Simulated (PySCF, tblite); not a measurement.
# C2H5B3: changes of charge, part 2 of 2

tblite 0.8.0 and PySCF 2.14.0. Atoms count from 0. The steps go on from the part before.

### 14 Changes of charge: r2SCAN-D3(BJ)/ma-def2-SVP

This step combines the energies above: geometries from PBE-D3(BJ)/def2-SVP, zero-point and thermal terms from GFN2-xTB.

What the job is given:

```
{"job": {"kind": "rx", "dirs": [1], "deep": 3, "geom": {"xc": "PBE", "basis": "def2-SVP", "d3": "d3bj", "grid": 1}, "level": {"xc": "r2SCAN", "basis": "ma-def2-SVP", "d3": "d3bj", "grid": 3, "solvents": ["acetonitrile"]}}, "charge": 0, "multiplicity": 1}
B      0.131389     0.672272     0.814244
B      0.666606    -0.823051    -0.127594
C      0.687409     0.650460    -0.645211
C     -0.683750    -0.648077     0.637375
B     -0.792582     0.154097    -0.698281
H      0.277292     1.430882     1.739175
H      1.418083    -1.754831    -0.266772
H      1.343560     1.271364    -1.258298
H     -1.339788    -1.269129     1.250485
H     -1.690170     0.326773    -1.483630
```

Output (the driver's rows laid out field by field):

```text
ionisation and electron attachment, r2SCAN-D3(BJ)/ma-def2-SVP // PBE-D3(BJ)/def2-SVP

row 1
  change                  oxidation
  charge                  1
  multiplicity            2
  vertical_ev             10.8458
  vertical_s2             0.766
  formula                 C2H5B3
  kept                    no
  pieces                  1
  point_group             Cs
  faults                  thermal_terms_from_another_structure
  adiabatic_electronic_ev 10.5093
  adiabatic_ev            10.3412
  free_energy_ev          10.2419
  s2                      0.758
  bonds_moved             1 4 1.847 1.999; 1 2 1.562 1.631; 2 4 1.562 1.625; 0 2 1.562 1.604
  spin_on                 2 C 0.568; 0 B 0.225; 3 C 0.111
  charge_moved            2 C 0.201; 0 B 0.144; 1 B 0.105; 5 H 0.101
  vertical_back_ev        9.9603
  relaxation_parent_ev    0.549
  relaxation_ion_ev       0.3365
  reorganisation_ev       0.8855
  solution                solvent acetonitrile, absolute_potential_v 7.9009, solvation_parent_kj -3.96, solvation_ion_kj -229.83
```

Wall time 4.6 min (1 thread of Arm Neoverse V2, shared host); peak memory 0.52 GiB.

Energy taken up on oxidation, or given off on reduction (eV; adiabatic with zero-point energy):

```
                    change              product  vertical  adiabatic  free energy  reorganisation  ⟨S²⟩
oxidation (multiplicity 2)  C2H5B3 (rearranged)     10.85      10.34        10.24            0.89  0.76
```

On oxidation to multiplicity 2 charge changes most on C2 (+0.20 e), B0 (+0.14 e), B1 (+0.10 e); the spin sits on C2 (0.57), B0 (0.23), C3 (0.11); the bond B1–B4 goes from 1.847 to 1.999 Å; the absolute potential is 7.90 V in acetonitrile.

The driver flags rows whose values are rough: thermal terms taken from another structure (oxidation).

### 15 Single point (C₂H₅B₃): r2SCAN-D3(BJ)/def2-SV(P)

Geometry: PBE-D3(BJ)/def2-SVP.

What the job is given:

```
{"job": {"kind": "sp", "xc": "r2SCAN", "basis": "def2-SV(P)", "d3": "d3bj", "grid": 3, "scf": {"conv": 0.1}}, "charge": 0, "multiplicity": 1}
B      0.131389     0.672272     0.814244
B      0.666606    -0.823051    -0.127594
C      0.687409     0.650460    -0.645211
C     -0.683750    -0.648077     0.637375
B     -0.792582     0.154097    -0.698281
H      0.277292     1.430882     1.739175
H      1.418083    -1.754831    -0.266772
H      1.343560     1.271364    -1.258298
H     -1.339788    -1.269129     1.250485
H     -1.690170     0.326773    -1.483630
```

Log:

```text
final grid: 119416 points
cycle   1  E = -153.4979312116  dE =  6.373e-01  |g| = 4.141e-01  |ddm| = 3.536e+00
cycle   2  E = -153.4583764740  dE =  3.955e-02  |g| = 5.611e-01  |ddm| = 1.012e+00
cycle   3  E = -153.5484402746  dE = -9.006e-02  |g| = 2.601e-02  |ddm| = 6.006e-01
converged SCF energy = -153.5484402746
```

It took 2.8 s on 1 thread of Arm Neoverse V2, shared host.

It converged, yet the result is unsound: the SCF threshold of 0.1 Eh is far too loose.

### 16 Single point (C₂H₅B₃+ (doublet)): r2SCAN-D3(BJ)/def2-SV(P)

Geometry: PBE-D3(BJ)/def2-SVP, that of another charge or spin state.

Settings changed since step 15:

```diff
@@ -1,2 +1,2 @@
-{"job": {"kind": "sp", "xc": "r2SCAN", "basis": "def2-SV(P)", "d3": "d3bj", "grid": 3, "scf": {"conv": 0.1}}, "charge": 0, "multiplicity": 1}
+{"job": {"kind": "sp", "xc": "r2SCAN", "basis": "def2-SV(P)", "d3": "d3bj", "grid": 3, "scf": {"conv": 0.1}}, "charge": 1, "multiplicity": 2}
 B      0.131389     0.672272     0.814244
```

Log:

```text
final grid: 119416 points
cycle   1  E = -153.1387886457  dE =  9.965e-01  |g| = 1.217e-01  |ddm| = 2.481e+00
cycle   2  E = -153.1442726318  dE = -5.484e-03  |g| = 9.538e-02  |ddm| = 5.811e-01
converged SCF energy = -153.1442726318
```

Run time: 3.5 s. Hardware: 1 thread of Arm Neoverse V2, shared host.

It converged, yet the result is unsound: the SCF threshold of 0.1 Eh is far too loose.

### 17 Single point (C₂H₅B₃): r2SCAN-D3(BJ)/def2-SV(P)

Geometry: PBE-D3(BJ)/def2-SVP, that of another charge or spin state.

What the job is given:

```
{"job": {"kind": "sp", "xc": "r2SCAN", "basis": "def2-SV(P)", "d3": "d3bj", "grid": 3, "scf": {"conv": 0.1}}, "charge": 0, "multiplicity": 1}
B      0.063845     0.611290     0.867767
B      0.706062    -0.847276    -0.013095
C      0.697433     0.673317    -0.604208
C     -0.732248    -0.724532     0.568598
B     -0.859539     0.210576    -0.665655
H      0.379290     1.537724     1.587710
H      1.520129    -1.704518    -0.229344
H      1.377516     1.296972    -1.200227
H     -1.409069    -1.382365     1.126824
H     -1.670179     0.426447    -1.525592
```

Log:

```text
final grid: 119416 points
cycle   1  E = -153.4842042259  dE =  5.167e-01  |g| = 3.852e-01  |ddm| = 3.480e+00
cycle   2  E = -153.4468876602  dE =  3.732e-02  |g| = 5.316e-01  |ddm| = 9.871e-01
cycle   3  E = -153.5282534220  dE = -8.137e-02  |g| = 3.681e-02  |ddm| = 5.574e-01
converged SCF energy = -153.5282534220
```

Wall time 2.8 s (1 thread of Arm Neoverse V2, shared host).

The run ended normally, but its values are not to be used for the molecule: the SCF threshold of 0.1 Eh is far too loose.

### 18 Single point (C2H5B3+ (doublet)): r2SCAN-D3(BJ)/def2-SV(P)

Geometry: PBE-D3(BJ)/def2-SVP.

Settings changed since step 17:

```diff
@@ -1,2 +1,2 @@
-{"job": {"kind": "sp", "xc": "r2SCAN", "basis": "def2-SV(P)", "d3": "d3bj", "grid": 3, "scf": {"conv": 0.1}}, "charge": 0, "multiplicity": 1}
+{"job": {"kind": "sp", "xc": "r2SCAN", "basis": "def2-SV(P)", "d3": "d3bj", "grid": 3, "scf": {"conv": 0.1}}, "charge": 1, "multiplicity": 2}
 B      0.063845     0.611290     0.867767
```

Log:

```text
final grid: 119416 points
cycle   1  E = -153.1425537910  dE =  8.584e-01  |g| = 1.770e-01  |ddm| = 2.434e+00
cycle   2  E = -153.0689291709  dE =  7.362e-02  |g| = 3.855e-01  |ddm| = 8.040e-01
cycle   3  E = -153.1592198868  dE = -9.029e-02  |g| = 7.390e-02  |ddm| = 5.451e-01
converged SCF energy = -153.1592198868
```

It took 4.6 s on 1 thread of Arm Neoverse V2, shared host.

A normal end doesn't make this result sound: the SCF threshold of 0.1 Eh is far too loose.

### 19 Changes of charge: r2SCAN-D3(BJ)/def2-SV(P)

This step combines the energies above: geometries from PBE-D3(BJ)/def2-SVP, zero-point and thermal terms from GFN2-xTB.

What the job is given:

```
{"job": {"kind": "rx", "dirs": [1], "deep": 3, "geom": {"xc": "PBE", "basis": "def2-SVP", "d3": "d3bj", "grid": 1}, "level": {"xc": "r2SCAN", "basis": "def2-SV(P)", "d3": "d3bj", "grid": 3, "scf": {"conv": 0.1}}}, "charge": 0, "multiplicity": 1}
B      0.131389     0.672272     0.814244
B      0.666606    -0.823051    -0.127594
C      0.687409     0.650460    -0.645211
C     -0.683750    -0.648077     0.637375
B     -0.792582     0.154097    -0.698281
H      0.277292     1.430882     1.739175
H      1.418083    -1.754831    -0.266772
H      1.343560     1.271364    -1.258298
H     -1.339788    -1.269129     1.250485
H     -1.690170     0.326773    -1.483630
```

Output (the driver's rows laid out field by field):

```text
ionisation and electron attachment, r2SCAN-D3(BJ)/def2-SV(P) // PBE-D3(BJ)/def2-SVP

row 1
  change                  oxidation
  charge                  1
  multiplicity            2
  vertical_ev             10.998
  vertical_s2             0.757
  formula                 C2H5B3
  kept                    no
  pieces                  1
  point_group             Cs
  faults                  thermal_terms_from_another_structure
  adiabatic_electronic_ev 10.5912
  adiabatic_ev            10.4232
  free_energy_ev          10.3238
  s2                      0.755
  bonds_moved             1 4 1.847 1.999; 1 2 1.562 1.631; 2 4 1.562 1.625; 0 2 1.562 1.604
  spin_on                 2 C 0.52; 0 B 0.232; 3 C 0.101
  charge_moved            2 C 0.297; 5 H 0.107; 0 B 0.104; 4 B 0.091
  vertical_back_ev        10.0419
  relaxation_parent_ev    0.5493
  relaxation_ion_ev       0.4067
  reorganisation_ev       0.956
```

Wall time 14 s (1 thread of Arm Neoverse V2, shared host).

**Diagnosis.** The input is at fault (the SCF threshold is far too loose), so its values are no properties of the molecule.

### 20 Summary of results

What follows sums up all 2 parts.

```
                                     quantity                                  value
    strongest single infrared mode (GFN2-xTB)                  2701 cm⁻¹, 236 km/mol
                 zero-point energy (GFN2-xTB)                          43.5 kcal/mol
                                  point group                                    D3h
         rotational constants (main isotopes)                   9.51, 7.44, 7.44 GHz
ionisation energy (r2SCAN-D3(BJ)/ma-def2-SVP)  vertical 10.85 eV, adiabatic 10.34 eV
                                         runs     0 failed, 5 ended on unsound input
```

In words: All 24 modes are real, so the xTB geometry is a minimum. Unscaled tight-binding wavenumbers are off by several per cent, some by more. Its intensities can rank the bands wrongly. Over 4 steps the energy fell by 0.111 eV; of the close pairs, B4–H9 changed most, 1.161 to 1.205 Å (PBE/def2-SVP). At r2SCAN-D3(BJ)/ma-def2-SVP, relaxation with the zero-point term after oxidation moves the energy taken up from 10.85 eV (vertical) to 10.34 eV (adiabatic, with zero-point energy). The driver flags rows whose values are rough: thermal terms taken from another structure (oxidation).
